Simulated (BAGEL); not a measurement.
# B2H2F2 (SMILES BB(F)F): HF/6-31G(d) (density fitting with qzvpp-jkfit, spherical functions)

What is the vertical electron affinity of B2H2F2 at HF/6-31G* (density fitting with qzvpp-jkfit, spherical functions)? 

The calculation is run with BAGEL 1.2.2.

3 further runs of the same task are left out: 1 that didn't finish, 2 set aside as unsound or not needed. Runs told in other sessions of the task aren't counted.

### Step 1. Starting point

B2H2F2 has 6 atoms, charge 0, and is taken as a singlet. SMILES: `BB(F)F`. The coordinates come from a GFN2-xTB relaxation.

Bond lengths: B1–B2 1.666 Å, B2–F3 1.327 Å, B2–F4 1.326 Å, B1–H5 1.168 Å, B1–H6 1.168 Å. Angles: B1–B2–F3 124.1°, B1–B2–F4 124.5°, F3–B2–F4 111.4°, B2–B1–H5 121.9°, B2–B1–H6 121.9°, H5–B1–H6 116.2°.

### Step 2. A single-point energy at HF/6-31G(d) (density fitting with qzvpp-jkfit, spherical functions)

job.json

```json
{ "bagel": [

{
  "title": "molecule",
  "basis": "6-31gs.json",
  "df_basis": "qzvpp-jkfit",
  "angstrom": true,
  "geometry": [
    { "atom": "B", "xyz": [      -0.384060,       0.723310,      -0.312960 ] },
    { "atom": "B", "xyz": [       0.345050,      -0.650110,       0.286370 ] },
    { "atom": "F", "xyz": [       0.646000,      -1.713150,      -0.448520 ] },
    { "atom": "F", "xyz": [       0.700630,      -0.821130,       1.551970 ] },
    { "atom": "H", "xyz": [      -1.545580,       0.840870,      -0.348270 ] },
    { "atom": "H", "xyz": [       0.237960,       1.620200,      -0.728600 ] }
  ]
},

{ "title": "hf" },

{ "title": "print", "file": "orbitals.molden", "orbitals": true }

]}
```

The basis set 6-31G* is read from a file made from the Basis Set Exchange's data (not shown).

Command:

```console
BAGEL_NUM_THREADS=1 BAGEL job.json > job.out
```

What it wrote:

```text
* using 1 threads per process

  ===============================================================
  ===============================================================

  *** Geometry ***

  { "atom" : "B", "xyz" : [     -0.725768,      1.366858,     -0.591409 ] },
  { "atom" : "B", "xyz" : [      0.652050,     -1.228530,      0.541161 ] },
  { "atom" : "F", "xyz" : [      1.220763,     -3.237384,     -0.847580 ] },
  { "atom" : "F", "xyz" : [      1.323999,     -1.551711,      2.932798 ] },
  { "atom" : "H", "xyz" : [     -2.920723,      1.589014,     -0.658135 ] },
  { "atom" : "H", "xyz" : [      0.449679,      3.061734,     -1.376854 ] },

  Number of auxiliary basis functions:      340

  Since a DF basis is specified, we compute 2- and 3-index integrals:
    o Being stored without compression. Storage requirement is 0.010 GB

  Number of basis functions:       60
  Number of electrons      :       30

    * METHOD: MOLECULE                             0.09

  *** RHF ***

  === Nuclear Repulsion ===
    93.9485277830

      * DIIS with orbital gradients will be used.

  === RHF iteration (6-31gs.json) ===
      0       -249.31765069          0.02581135           0.02
      1       -249.43870572          0.01599312           0.02
      2       -249.49343076          0.00162452           0.02
      3       -249.49448908          0.00018503           0.02
      4       -249.49450432          0.00004536           0.02
      5       -249.49450540          0.00001028           0.02
      6       -249.49450546          0.00000233           0.02
      7       -249.49450546          0.00000102           0.02
      8       -249.49450546          0.00000017           0.02
      9       -249.49450546          0.00000005           0.02
     10       -249.49450546          0.00000002           0.02
     11       -249.49450546          0.00000001           0.02
    * SCF iteration converged.

    * Permanent dipole moment:
           (    0.278742,    -0.524780,     0.221414) a.u.

    * METHOD: HF                                   0.30

    * METHOD: PRINT                                0.01

  ===============================================================
```

It took 0.56 s on 1 thread of Arm Neoverse V2, shared host.

### Step 3. The doublet anion

input.json

```json
{ "bagel" : [

{
  "title" : "molecule",
  "basis" : "6-31gs.json",
  "df_basis" : "qzvpp-jkfit",
  "angstrom" : true,
  "geometry" : [
    { "atom" : "B", "xyz" : [      -0.384060,       0.723310,      -0.312960 ] },
    { "atom" : "B", "xyz" : [       0.345050,      -0.650110,       0.286370 ] },
    { "atom" : "F", "xyz" : [       0.646000,      -1.713150,      -0.448520 ] },
    { "atom" : "F", "xyz" : [       0.700630,      -0.821130,       1.551970 ] },
    { "atom" : "H", "xyz" : [      -1.545580,       0.840870,      -0.348270 ] },
    { "atom" : "H", "xyz" : [       0.237960,       1.620200,      -0.728600 ] }
  ]
},

{ "title" : "uhf", "charge" : -1, "nopen" : 1 },

{ "title" : "print", "file" : "orbitals.molden", "orbitals" : true }

]}
```

The basis set 6-31G* is read from a file made from the Basis Set Exchange's data (not shown).

Command:

```console
BAGEL_NUM_THREADS=1 BAGEL input.json > input.out
```

What it wrote:

```text
* using 1 threads per process

  ===============================================================
  ===============================================================

  *** Geometry ***

  { "atom" : "B", "xyz" : [     -0.725768,      1.366858,     -0.591409 ] },
  { "atom" : "B", "xyz" : [      0.652050,     -1.228530,      0.541161 ] },
  { "atom" : "F", "xyz" : [      1.220763,     -3.237384,     -0.847580 ] },
  { "atom" : "F", "xyz" : [      1.323999,     -1.551711,      2.932798 ] },
  { "atom" : "H", "xyz" : [     -2.920723,      1.589014,     -0.658135 ] },
  { "atom" : "H", "xyz" : [      0.449679,      3.061734,     -1.376854 ] },

  Number of auxiliary basis functions:      340

  Since a DF basis is specified, we compute 2- and 3-index integrals:
    o Being stored without compression. Storage requirement is 0.010 GB

  Number of basis functions:       60
  Number of electrons      :       30

    * METHOD: MOLECULE                             0.09

  *** Open-shell HF ***

  === Nuclear Repulsion ===
    93.9485277830

      * DIIS with orbital gradients will be used.

  === UHF iteration (6-31gs.json) ===
      0       -249.27167199          0.04867304           0.04
      1       -249.41329994          0.02815582           0.04
      2       -249.44493192          0.01568357           0.04
      3       -249.45953471          0.00095866           0.04
      4       -249.45972843          0.00015965           0.04
      5       -249.45975173          0.00003494           0.04
      6       -249.45976139          0.00000985           0.04
      7       -249.45976364          0.00000564           0.04
      8       -249.45976457          0.00000231           0.04
      9       -249.45976464          0.00000067           0.04
     10       -249.45976464          0.00000019           0.04
     11       -249.45976464          0.00000008           0.04
     12       -249.45976464          0.00000004           0.04
     13       -249.45976464          0.00000002           0.04
     14       -249.45976464          0.00000001           0.04
    * SCF iteration converged.

    * S^2 (UHF) is 0.7607

    * Permanent dipole moment:
           (   -0.965884,     1.819274,    -0.794167) a.u.

    * METHOD: UHF                                  0.69

    * METHOD: PRINT                                0.01

  ===============================================================
```

Run time: 0.95 s. Hardware: 1 thread of Arm Neoverse V2, shared host.

### Step 4. Results

At HF/6-31G* (density fitting with qzvpp-jkfit, spherical functions):

| quantity | value |
| --- | --- |
| singlet B2H2F2: total energy | -249.49451 Eh |
| singlet B2H2F2: dipole moment | 1.61 D |
| singlet B2H2F2: HOMO energy | -13.16 eV |
| singlet B2H2F2: LUMO energy | 1.78 eV |
| singlet B2H2F2: HOMO–LUMO gap | 14.94 eV |
| doublet anion: total energy | -249.45976 Eh |
| doublet anion: ⟨S²⟩ | 0.761 |
| vertical electron affinity (to the doublet anion) | -0.945 eV |

What this shows: The anion lies 0.95 eV (91.2 kJ/mol) above the neutral: the electron isn't bound at this level, and such a value depends on the basis. Without diffuse functions anions come out too high. Hartree–Fock misses the correlation that binds many anions.
